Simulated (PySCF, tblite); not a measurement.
# C4H9Ga: Lewis adducts, part 2 of 3

tblite 0.8.0 and PySCF 2.14.0. Atoms count from 0. Earlier steps stand in the parts before.

## Step 10: Single point (C₄H₉FGa−): wB97X-D3(BJ)/ma-def2-SVP in dichloromethane

Geometry: PBE0-D3(BJ)/ma-def2-SVP.

What the job is given:

```
{"job": {"kind": "sp", "xc": "wB97X", "basis": "ma-def2-SVP", "d3": "d3bj", "grid": 2, "solvent": "dichloromethane"}, "charge": -1, "multiplicity": 1}
C     -0.140149    -1.100803     0.411992
C     -1.192155    -0.155641    -0.194428
C     -0.740746     1.304566    -0.083740
Ga     1.263942     1.178777    -0.444308
C      1.239872    -0.847865    -0.205181
H     -0.479815    -2.153265     0.314629
H     -0.094256    -0.902720     1.501548
H     -1.307006    -0.417795    -1.263863
H     -2.181435    -0.348395     0.271417
H     -0.924026     1.688155     0.938644
H     -1.286641     1.962568    -0.781125
H      2.281583     2.089958     0.410537
H      1.306226    -1.314129    -1.206084
H      2.051869    -1.275237     0.408330
F      1.613529     1.577665    -2.234252
```

What it wrote:

```text
final grid: 118080 points
cycle   1  E = -2182.3535008923  dE = -1.700e-03  |g| = 2.032e-02  |ddm| = 4.744e-01
cycle   2  E = -2182.3536739387  dE = -1.730e-04  |g| = 1.535e-02  |ddm| = 1.252e-01
cycle   3  E = -2182.3537233561  dE = -4.942e-05  |g| = 4.789e-03  |ddm| = 2.578e-02
cycle   4  E = -2182.3537363476  dE = -1.299e-05  |g| = 1.799e-03  |ddm| = 2.785e-02
cycle   5  E = -2182.3537375060  dE = -1.158e-06  |g| = 5.372e-04  |ddm| = 5.567e-03
cycle   6  E = -2182.3537376173  dE = -1.113e-07  |g| = 1.553e-04  |ddm| = 1.978e-03
cycle   7  E = -2182.3537376305  dE = -1.318e-08  |g| = 7.177e-05  |ddm| = 1.214e-03
cycle   8  E = -2182.3537376319  dE = -1.415e-09  |g| = 1.272e-05  |ddm| = 2.710e-04
converged SCF energy = -2182.3537376319
```

It took 9.9 s on 1 thread of Arm Neoverse V2, shared host; peak memory 1 GiB.

## Step 11: Single point (C4H9Ga): wB97X-D3(BJ)/ma-def2-SVP in dichloromethane

Geometry: PBE0-D3(BJ)/ma-def2-SVP.

What the job is given:

```
{"job": {"kind": "sp", "xc": "wB97X", "basis": "ma-def2-SVP", "d3": "d3bj", "grid": 2, "solvent": "dichloromethane"}, "charge": 0, "multiplicity": 1}
C     -0.154109    -1.122458     0.394244
C     -1.178137    -0.138220    -0.195851
C     -0.734169     1.315239     0.026338
Ga     1.232041     1.171345    -0.207160
C      1.264457    -0.810681    -0.106671
H     -0.453327    -2.161522     0.171595
H     -0.178289    -1.031486     1.496103
H     -1.262491    -0.331800    -1.281551
H     -2.179610    -0.337520     0.224070
H     -0.932929     1.627620     1.069558
H     -1.255824     2.037895    -0.619461
H      2.353799     2.246771    -0.409633
H      1.419025    -1.211243    -1.126448
H      2.055040    -1.250205     0.520845
```

What it wrote:

```text
final grid: 106472 points
cycle   1  E = -2082.3894681846  dE = -1.989e-04  |g| = 7.115e-03  |ddm| = 1.255e-01
cycle   2  E = -2082.3894845512  dE = -1.637e-05  |g| = 5.263e-03  |ddm| = 4.814e-02
cycle   3  E = -2082.3894886213  dE = -4.070e-06  |g| = 1.420e-03  |ddm| = 7.377e-03
cycle   4  E = -2082.3894893112  dE = -6.899e-07  |g| = 4.153e-04  |ddm| = 6.964e-03
cycle   5  E = -2082.3894894096  dE = -9.839e-08  |g| = 1.267e-04  |ddm| = 2.995e-03
cycle   6  E = -2082.3894894151  dE = -5.451e-09  |g| = 3.046e-05  |ddm| = 2.670e-04
converged SCF energy = -2082.3894894151
```

Run time: 6 s. Hardware: 1 thread of Arm Neoverse V2, shared host; peak memory 0.91 GiB.

## Step 12: Optimising the geometry with GFN2-xTB

This step treats C₄H₁₀GaO−, `[OH][GaH-]1[CH2]CC[CH2]1`.

What the job is given:

```
{"job": {"kind": "relax", "xc": "GFN2-xTB", "basis": "xTB"}, "charge": -1, "multiplicity": 1}
C     -0.137900    -1.128600     0.389000
C     -1.188900    -0.129600    -0.218900
C     -0.716700     1.307600     0.029500
Ga     1.229500     1.186000    -0.227800
C      1.261200    -0.814500    -0.095300
H     -0.464300    -2.163200     0.162800
H     -0.177900    -1.025700     1.485100
H     -1.251000    -0.322800    -1.276500
H     -2.170600    -0.344400     0.222800
H     -0.942300     1.624900     1.074900
H     -1.262700     2.033900    -0.626300
H      2.345300     2.240100    -0.409800
H      1.407900    -1.208900    -1.109800
H      2.062500    -1.252100     0.512000
O      1.420000     1.290100    -2.168300
H      1.516600     1.324800    -3.106800
```

What it wrote:

```text
step      E/eV     max force
  0    -520.24560    3.652
  1    -520.49517    2.830
  2    -520.81608    1.382
  3    -520.90658    1.126
  4    -520.98945    1.085
  5    -521.03391    0.686
  6    -521.09242    0.770
  7    -521.12929    0.510
  8    -521.14799    0.443
  9    -521.15880    0.335
 10    -521.16889    0.327
 11    -521.17860    0.504
 12    -521.19260    0.606
 13    -521.20976    0.519
 14    -521.22558    0.355
 15    -521.23608    0.236
 16    -521.24207    0.235
 17    -521.24704    0.249
 18    -521.25503    0.270
 19    -521.26680    0.338
 20    -521.28141    0.418
 21    -521.29720    0.334
 22    -521.30620    0.303
 23    -521.30846    0.592
 24    -521.31431    0.152
 25    -521.31751    0.153
 26    -521.32092    0.237
 27    -521.32301    0.205
 28    -521.32525    0.123
 29    -521.32751    0.090
 30    -521.32989    0.111
 31    -521.33186    0.122
 32    -521.33383    0.118
 33    -521.33637    0.119
 34    -521.33937    0.158
 35    -521.34221    0.143
 36    -521.34434    0.151
 37    -521.34570    0.082
 38    -521.34676    0.149
 39    -521.34793    0.089
 40    -521.34911    0.071
 41    -521.34957    0.075
 42    -521.35048    0.072
 43    -521.35125    0.066
 44    -521.35206    0.057
 45    -521.35262    0.048
 46    -521.35316    0.054
 47    -521.35376    0.065
 48    -521.35442    0.069
 49    -521.35500    0.059
 50    -521.35543    0.044
 51    -521.35570    0.037
 52    -521.35588    0.030
 53    -521.35602    0.027
 54    -521.35615    0.030
 55    -521.35626    0.033
 56    -521.35637    0.025
 57    -521.35649    0.028
 58    -521.35665    0.027
 59    -521.35684    0.037
 60    -521.35702    0.036
 61    -521.35717    0.027
 62    -521.35729    0.022
 63    -521.35741    0.026
 64    -521.35753    0.029
 65    -521.35763    0.026
 66    -521.35769    0.022
 67    -521.35774    0.016
 68    -521.35780    0.026
 69    -521.35788    0.026
 70    -521.35797    0.024
 71    -521.35807    0.025
 72    -521.35821    0.035
 73    -521.35837    0.039
 74    -521.35854    0.032
 75    -521.35868    0.030
 76    -521.35882    0.031
 77    -521.35900    0.038
 78    -521.35919    0.040
 79    -521.35933    0.027
 80    -521.35940    0.018
 81    -521.35944    0.014
 82    -521.35948    0.018
 83    -521.35952    0.014
 84    -521.35954    0.011
 85    -521.35955    0.010
 86    -521.35956    0.009
```

Along the way: (not every step is listed)

| step | energy from step 0 (eV) | largest force (eV/Å) |
| --- | --- | --- |
| 0 | 0.0000 | 3.6518 |
| 1 | -0.2496 | 2.8302 |
| 2 | -0.5705 | 1.3822 |
| 3 | -0.6610 | 1.1255 |
| 4 | -0.7439 | 1.0855 |
| 5 | -0.7883 | 0.6861 |
| 6 | -0.8468 | 0.7697 |
| 7 | -0.8837 | 0.5102 |
| 8 | -0.9024 | 0.4430 |
| 15 | -0.9905 | 0.2358 |
| 22 | -1.0606 | 0.3027 |
| 29 | -1.0819 | 0.0899 |
| 36 | -1.0987 | 0.1507 |
| 43 | -1.1057 | 0.0656 |
| 50 | -1.1098 | 0.0438 |
| 57 | -1.1109 | 0.0278 |
| 64 | -1.1119 | 0.0285 |
| 71 | -1.1125 | 0.0249 |
| 78 | -1.1136 | 0.0396 |
| 81 | -1.1138 | 0.0141 |
| 82 | -1.1139 | 0.0184 |
| 83 | -1.1139 | 0.0142 |
| 84 | -1.1139 | 0.0108 |
| 85 | -1.1140 | 0.0105 |
| 86 | -1.1140 | 0.0091 |

Close pairs (by a distance rule), those that changed most:

```csv
bond,before (Å),after (Å),change (Å)
Ga3–O14,1.953,1.798,-0.155
C2–Ga3,1.967,2.073,+0.106
Ga3–C4,2.005,2.073,+0.068
C0–C1,1.572,1.529,-0.043
Ga3–H11,1.546,1.573,+0.027
C1–H7,1.077,1.098,+0.021
C2–H10,1.121,1.100,-0.020
C0–C4,1.514,1.531,+0.017
```

The next job starts from the end point, and lists it.

## Step 13: Infrared spectrum with GFN2-xTB

What the job is given:

```
{"job": {"kind": "ir", "xc": "GFN2-xTB", "basis": "xTB"}, "charge": -1, "multiplicity": 1}
C     -0.099279    -1.048668     0.454244
C     -1.151950    -0.159090    -0.208320
C     -0.734185     1.310189    -0.096522
Ga     1.278229     1.186405    -0.577512
C      1.250158    -0.859210    -0.243225
H     -0.431788    -2.100086     0.440974
H     -0.010249    -0.745989     1.503289
H     -1.214543    -0.439444    -1.267988
H     -2.142201    -0.347986     0.238903
H     -0.918722     1.639917     0.936383
H     -1.400015     1.922171    -0.723596
H      2.283904     2.065732     0.252230
H      1.233168    -1.436771    -1.183472
H      2.039517    -1.320621     0.366480
O      1.703791     1.668797    -2.256185
H      1.244940     1.282302    -2.999135
```

What it wrote:

```text
mode    cm-1     km/mol
  1      76.7      1.63
  2     133.8      2.95
  3     184.7     12.67
  4     241.3     23.71
  5     259.6    106.92
  6     298.5      9.56
  7     390.2     64.18
  8     413.8     60.53
  9     462.9     12.12
 10     489.1    149.02
 11     505.3     67.51
 12     533.4    130.89
 13     615.2     37.99
 14     637.7    193.15
 15     679.2    245.94
 16     877.0     10.71
 17     895.0      0.18
 18     930.5      1.06
 19    1010.9      4.98
 20    1044.0     12.33
 21    1073.8     18.17
 22    1113.8      0.63
 23    1179.7      1.28
 24    1229.6      1.50
 25    1271.2      9.51
 26    1275.1      3.36
 27    1341.2      8.17
 28    1342.1     10.22
 29    1491.7      3.64
 30    1497.4      6.27
 31    1509.2      7.65
 32    1515.5     22.67
 33    1560.3    585.95
 34    2804.1     60.26
 35    2813.1    193.52
 36    2821.9    293.48
 37    2838.3    149.25
 38    2869.7     40.21
 39    2872.1    247.68
 40    2893.9    112.02
 41    2922.6    135.96
 42    3646.7      4.10
ZPE 326.353  H(298)-E 351.354  G(298)-E 240.939 kJ/mol  S 370.33 J/(mol K)
```

The strongest bands and the atoms that carry them (share of the mass-weighted mode):

| cm⁻¹ | km/mol | atoms |
| --- | --- | --- |
| 489 | 149.0 | O14 38 %, Ga3 17 %, H11 17 %, H12 11 % |
| 638 | 193.2 | H11 31 %, H13 16 %, C4 14 %, H15 12 % |
| 679 | 245.9 | H11 46 % |
| 1560 | 586.0 | H11 94 % |
| 2813 | 193.5 | H8 53 %, H12 34 % |
| 2822 | 293.5 | H5 55 %, H12 21 % |
| 2838 | 149.2 | H10 61 %, H9 28 % |
| 2872 | 247.7 | H13 47 %, H9 27 %, H10 13 % |

## Step 14: Relaxing the molecule at PBE0-D3(BJ)/ma-def2-SVP

This step treats C4H10GaO−, `[OH][GaH-]1[CH2]CC[CH2]1`.

The job, as its differences from that of step 13:

```diff
@@ -1,2 +1,2 @@
-{"job": {"kind": "ir", "xc": "GFN2-xTB", "basis": "xTB"}, "charge": -1, "multiplicity": 1}
+{"job": {"xc": "PBE0", "basis": "ma-def2-SVP", "d3": "d3bj", "grid": 1, "kind": "geom"}, "charge": -1, "multiplicity": 1}
 C     -0.099279    -1.048668     0.454244
```

What it wrote:

```text
step   0  E = -2157.65470068  max force = 0.033735
step   1  E = -2157.65996509  max force = 0.016802
step   2  E = -2157.66169342  max force = 0.007678
step   3  E = -2157.66214181  max force = 0.003157
step   4  E = -2157.66219595  max force = 0.000528
step   5  E = -2157.66220940  max force = 0.000465
step   6  E = -2157.66223139  max force = 0.000709
step   7  E = -2157.66223761  max force = 0.000289
optimisation converged
```

It took 98 s on 1 thread of Arm Neoverse V2, shared host; peak memory 0.8 GiB.

Relaxation path:

```csv
step,energy from step 0 (eV),largest force component (eV/Å)
0,0.0000,1.7347
1,-0.1433,0.8640
2,-0.1903,0.3948
3,-0.2025,0.1623
4,-0.2040,0.0272
5,-0.2043,0.0239
6,-0.2049,0.0365
7,-0.2051,0.0149
```

Distances of close pairs at the start and the end, largest changes first:

```
   bond  before (Å)  after (Å)  change (Å)
Ga3–O14       1.798      1.904      +0.106
Ga3–H11       1.573      1.610      +0.037
 C2–Ga3       2.073      2.052      -0.021
 Ga3–C4       2.073      2.055      -0.018
  C0–H6       1.095      1.108      +0.013
  C1–H7       1.098      1.109      +0.011
  C0–C1       1.529      1.538      +0.009
  C1–H8       1.103      1.111      +0.008
```

The next job starts from the end point, and lists it.

| at the end point | value |
| --- | --- |
| point group (found at 0.08 Å tolerance) | C1 |
| rotational constants (GHz, main isotopes) | 3.907, 1.839, 1.601 |

## Step 15: Single point (C4H10GaO−): wB97X-D3(BJ)/ma-def2-SVP

Geometry: PBE0-D3(BJ)/ma-def2-SVP.

What the job is given:

```
{"job": {"kind": "sp", "xc": "wB97X", "basis": "ma-def2-SVP", "d3": "d3bj", "grid": 2}, "charge": -1, "multiplicity": 1}
C     -0.019839    -1.097848     0.396781
C     -1.142315    -0.215524    -0.175566
C     -0.772796     1.265266    -0.056541
Ga     1.221397     1.273306    -0.539483
C      1.325790    -0.758724    -0.252541
H     -0.298701    -2.169161     0.305722
H      0.040673    -0.897920     1.485353
H     -1.266698    -0.475209    -1.246573
H     -2.108612    -0.476008     0.306852
H     -0.918422     1.611357     0.985648
H     -1.399303     1.906116    -0.701689
H      2.207334     2.238509     0.289755
H      1.415053    -1.256801    -1.238148
H      2.177536    -1.108749     0.357187
O      1.490161     1.690951    -2.377639
H      0.976277     1.076267    -2.908578
```

What it wrote:

```text
coarse grid: 58040 points
cycle   1  E = -2158.1034017235  dE = -6.669e-02  |g| = 8.556e-01  |ddm| = 4.149e+00
cycle   2  E = -2158.0647932860  dE =  3.861e-02  |g| = 1.034e+00  |ddm| = 3.680e+00
cycle   3  E = -2158.2572914964  dE = -1.925e-01  |g| = 8.158e-02  |ddm| = 2.399e+00
cycle   4  E = -2158.2587516689  dE = -1.460e-03  |g| = 4.082e-02  |ddm| = 1.779e-01
cycle   5  E = -2158.2591694516  dE = -4.178e-04  |g| = 6.866e-03  |ddm| = 9.348e-02
cycle   6  E = -2158.2591824563  dE = -1.300e-05  |g| = 2.919e-03  |ddm| = 2.523e-02
cycle   7  E = -2158.2591841060  dE = -1.650e-06  |g| = 7.814e-04  |ddm| = 8.398e-03
final grid: 123056 points
cycle   8  E = -2158.2591439297  dE = -1.784e-07  |g| = 6.771e-04  |ddm| = 4.109e-03
cycle   9  E = -2158.2591439567  dE = -2.706e-08  |g| = 6.552e-04  |ddm| = 1.728e-03
cycle  10  E = -2158.2591440196  dE = -6.287e-08  |g| = 5.154e-05  |ddm| = 6.791e-04
cycle  11  E = -2158.2591440211  dE = -1.517e-09  |g| = 3.474e-05  |ddm| = 2.717e-04
converged SCF energy = -2158.2591440211
```

Run time: 10 s. Hardware: 1 thread of Arm Neoverse V2, shared host; peak memory 0.93 GiB.

## Step 16: Single point (C₄H₁₀GaO−): wB97X-D3(BJ)/ma-def2-SVP in dichloromethane

Geometry: PBE0-D3(BJ)/ma-def2-SVP.

The job, as its differences from that of step 15:

```diff
@@ -1,2 +1,2 @@
-{"job": {"kind": "sp", "xc": "wB97X", "basis": "ma-def2-SVP", "d3": "d3bj", "grid": 2}, "charge": -1, "multiplicity": 1}
+{"job": {"kind": "sp", "xc": "wB97X", "basis": "ma-def2-SVP", "d3": "d3bj", "grid": 2, "solvent": "dichloromethane"}, "charge": -1, "multiplicity": 1}
 C     -0.019839    -1.097848     0.396781
```

What it wrote:

```text
final grid: 123056 points
cycle   1  E = -2158.3345810740  dE = -2.039e-03  |g| = 2.628e-02  |ddm| = 6.677e-01
cycle   2  E = -2158.3347607351  dE = -1.797e-04  |g| = 2.372e-02  |ddm| = 1.500e-01
cycle   3  E = -2158.3348735453  dE = -1.128e-04  |g| = 5.211e-03  |ddm| = 3.545e-02
cycle   4  E = -2158.3348908415  dE = -1.730e-05  |g| = 1.960e-03  |ddm| = 3.480e-02
cycle   5  E = -2158.3348924663  dE = -1.625e-06  |g| = 6.975e-04  |ddm| = 7.638e-03
cycle   6  E = -2158.3348926447  dE = -1.784e-07  |g| = 1.838e-04  |ddm| = 2.431e-03
cycle   7  E = -2158.3348926647  dE = -2.000e-08  |g| = 8.722e-05  |ddm| = 1.509e-03
cycle   8  E = -2158.3348926672  dE = -2.486e-09  |g| = 1.458e-05  |ddm| = 4.066e-04
converged SCF energy = -2158.3348926672
```

Wall time 11 s (1 thread of Arm Neoverse V2, shared host); peak memory 1.1 GiB.

## Step 17: Relaxing the molecule with GFN2-xTB

This step treats C6H12GaN, `CC#[N+][GaH-]1[CH2]CC[CH2]1`.

What the job is given:

```
{"job": {"kind": "relax", "xc": "GFN2-xTB", "basis": "xTB"}, "charge": 0, "multiplicity": 1}
C     -0.137900    -1.128600     0.389000
C     -1.188900    -0.129600    -0.218900
C     -0.716700     1.307600     0.029500
Ga     1.229500     1.186000    -0.227800
C      1.261200    -0.814500    -0.095300
H     -0.464300    -2.163200     0.162800
H     -0.177900    -1.025700     1.485100
H     -1.251000    -0.322800    -1.276500
H     -2.170600    -0.344400     0.222800
H     -0.942300     1.624900     1.074900
H     -1.262700     2.033900    -0.626300
H      2.345300     2.240100    -0.409800
H      1.407900    -1.208900    -1.109800
H      2.062500    -1.252100     0.512000
N      1.425200     1.292800    -2.220500
C      1.540800     1.337400    -3.349700
C      1.692100     1.416700    -4.811400
H      2.405600     0.643900    -5.167400
H      0.720500     1.235300    -5.293500
H      2.063100     2.408500    -5.099400
```

What it wrote:

```text
step      E/eV     max force
  0    -626.07017    3.121
  1    -626.07219    5.184
  2    -626.21461    0.629
  3    -626.24088    0.671
  4    -626.28209    0.461
  5    -626.30414    0.391
  6    -626.32503    0.291
  7    -626.33460    0.203
  8    -626.34035    0.200
  9    -626.34636    0.225
 10    -626.35303    0.212
 11    -626.35855    0.195
 12    -626.36206    0.118
 13    -626.36467    0.143
 14    -626.36796    0.173
 15    -626.37162    0.142
 16    -626.37432    0.113
 17    -626.37606    0.111
 18    -626.37756    0.095
 19    -626.37901    0.095
 20    -626.38016    0.067
 21    -626.38093    0.059
 22    -626.38162    0.075
 23    -626.38257    0.096
 24    -626.38376    0.086
 25    -626.38486    0.073
 26    -626.38573    0.066
 27    -626.38654    0.082
 28    -626.38736    0.084
 29    -626.38802    0.060
 30    -626.38843    0.046
 31    -626.38870    0.039
 32    -626.38901    0.056
 33    -626.38935    0.052
 34    -626.38960    0.031
 35    -626.38973    0.020
 36    -626.38981    0.018
 37    -626.38986    0.017
 38    -626.38991    0.016
 39    -626.38993    0.012
 40    -626.38996    0.011
 41    -626.38998    0.012
 42    -626.39002    0.019
 43    -626.39006    0.021
 44    -626.39011    0.021
 45    -626.39015    0.020
 46    -626.39021    0.017
 47    -626.39030    0.029
 48    -626.39043    0.039
 49    -626.39060    0.038
 50    -626.39077    0.030
 51    -626.39090    0.028
 52    -626.39100    0.024
 53    -626.39111    0.025
 54    -626.39122    0.025
 55    -626.39132    0.018
 56    -626.39139    0.018
 57    -626.39143    0.019
 58    -626.39150    0.019
 59    -626.39157    0.019
 60    -626.39165    0.016
 61    -626.39170    0.013
 62    -626.39173    0.013
 63    -626.39176    0.015
 64    -626.39180    0.014
 65    -626.39183    0.009
```

The steps of the relaxation: (not every step is listed)

| step | energy from step 0 (eV) | largest force (eV/Å) |
| --- | --- | --- |
| 0 | 0.0000 | 3.1206 |
| 1 | -0.0020 | 5.1841 |
| 2 | -0.1444 | 0.6289 |
| 3 | -0.1707 | 0.6708 |
| 4 | -0.2119 | 0.4608 |
| 5 | -0.2340 | 0.3906 |
| 6 | -0.2549 | 0.2907 |
| 7 | -0.2644 | 0.2033 |
| 8 | -0.2702 | 0.1998 |
| 13 | -0.2945 | 0.1433 |
| 18 | -0.3074 | 0.0954 |
| 23 | -0.3124 | 0.0958 |
| 28 | -0.3172 | 0.0837 |
| 33 | -0.3192 | 0.0523 |
| 38 | -0.3197 | 0.0162 |
| 43 | -0.3199 | 0.0206 |
| 48 | -0.3203 | 0.0391 |
| 53 | -0.3209 | 0.0250 |
| 58 | -0.3213 | 0.0194 |
| 60 | -0.3215 | 0.0162 |
| 61 | -0.3215 | 0.0130 |
| 62 | -0.3216 | 0.0127 |
| 63 | -0.3216 | 0.0150 |
| 64 | -0.3216 | 0.0137 |
| 65 | -0.3217 | 0.0094 |

Close pairs (by a distance rule), those that changed most:

| bond | before (Å) | after (Å) | change (Å) |
| --- | --- | --- | --- |
| C2–Ga3 | 1.967 | 2.034 | +0.067 |
| Ga3–N14 | 2.005 | 2.059 | +0.054 |
| C15–C16 | 1.472 | 1.426 | -0.045 |
| C0–C1 | 1.572 | 1.535 | -0.037 |
| Ga3–C4 | 2.005 | 2.040 | +0.035 |
| C2–H10 | 1.121 | 1.095 | -0.025 |
| C0–C4 | 1.514 | 1.539 | +0.025 |
| C16–H17 | 1.110 | 1.090 | -0.020 |

The final coordinates are the input of the step that follows.

## Step 18: Harmonic vibrations with GFN2-xTB

What the job is given:

```
{"job": {"kind": "ir", "xc": "GFN2-xTB", "basis": "xTB"}, "charge": 0, "multiplicity": 1}
C     -0.134251    -1.087339     0.441261
C     -1.141583    -0.143954    -0.230335
C     -0.747235     1.321189     0.020687
Ga     1.259471     1.168512    -0.274897
C      1.274136    -0.866813    -0.137440
H     -0.459371    -2.125516     0.317094
H     -0.122470    -0.868285     1.514458
H     -1.131185    -0.344376    -1.308219
H     -2.150360    -0.357453     0.137369
H     -1.006443     1.590510     1.052538
H     -1.326427     1.987857    -0.626904
H      2.397358     2.205809    -0.001726
H      1.342835    -1.360593    -1.116380
H      2.023038    -1.342140     0.503549
N      1.445147     1.460183    -2.304537
C      1.542814     1.436993    -3.448627
C      1.669038     1.418865    -4.869253
H      2.359992     0.628854    -5.164274
H      0.694820     1.234891    -5.322205
H      2.052112     2.380138    -5.212333
```

What it wrote:

```text
mode    cm-1     km/mol
  1       5.0      3.98
  2      20.5      3.79
  3      27.9      0.09
  4      70.1      1.63
  5     123.0      4.71
  6     163.4      1.27
  7     183.4     10.70
  8     252.1      8.69
  9     296.8     15.72
 10     356.3      1.69
 11     358.5      1.39
 12     418.9     43.06
 13     471.3    121.83
 14     509.3     53.63
 15     521.4     36.54
 16     557.3    193.91
 17     608.3      5.01
 18     672.9    195.18
 19     870.3     10.16
 20     884.4      0.32
 21     916.8      3.32
 22     986.6     15.89
 23     988.4     15.56
 24     996.3      2.31
 25    1000.0     54.10
 26    1027.7     17.70
 27    1059.9      7.41
 28    1100.5      0.69
 29    1152.2      4.37
 30    1202.6      6.42
 31    1248.8     16.26
 32    1251.5      2.70
 33    1330.1      3.25
 34    1333.3      5.79
 35    1357.8     42.69
 36    1396.9     18.44
 37    1397.4     18.84
 38    1460.5      2.28
 39    1468.5      0.19
 40    1488.9      0.07
 41    1497.0      0.99
 42    1631.3    505.60
 43    2346.2     64.14
 44    2869.5     32.81
 45    2885.6     38.31
 46    2905.6     65.93
 47    2915.7     26.35
 48    2919.4    128.69
 49    2922.4      9.10
 50    2932.2    140.43
 51    2939.1    126.13
 52    3010.5      0.17
 53    3012.1      0.23
 54    3014.7      0.60
ZPE 414.731  H(298)-E 448.242  G(298)-E 314.167 kJ/mol  S 449.69 J/(mol K)
```

Which atoms move in the most intense modes:

```csv
cm⁻¹,km/mol,atoms
471,121.8,"H11 68 %, C2 13 %"
557,193.9,"H11 62 %, C2 14 %"
673,195.2,"H13 21 %, C4 16 %, H10 14 %, C2 11 %"
1631,505.6,H11 98 %
2906,65.9,H7 66 %
2919,128.7,"H5 41 %, H6 34 %"
2932,140.4,"H8 39 %, H13 20 %, H6 15 %, H7 13 %"
2939,126.1,"H6 32 %, H5 31 %, H8 22 %"
```

[end of part 2 of 3]
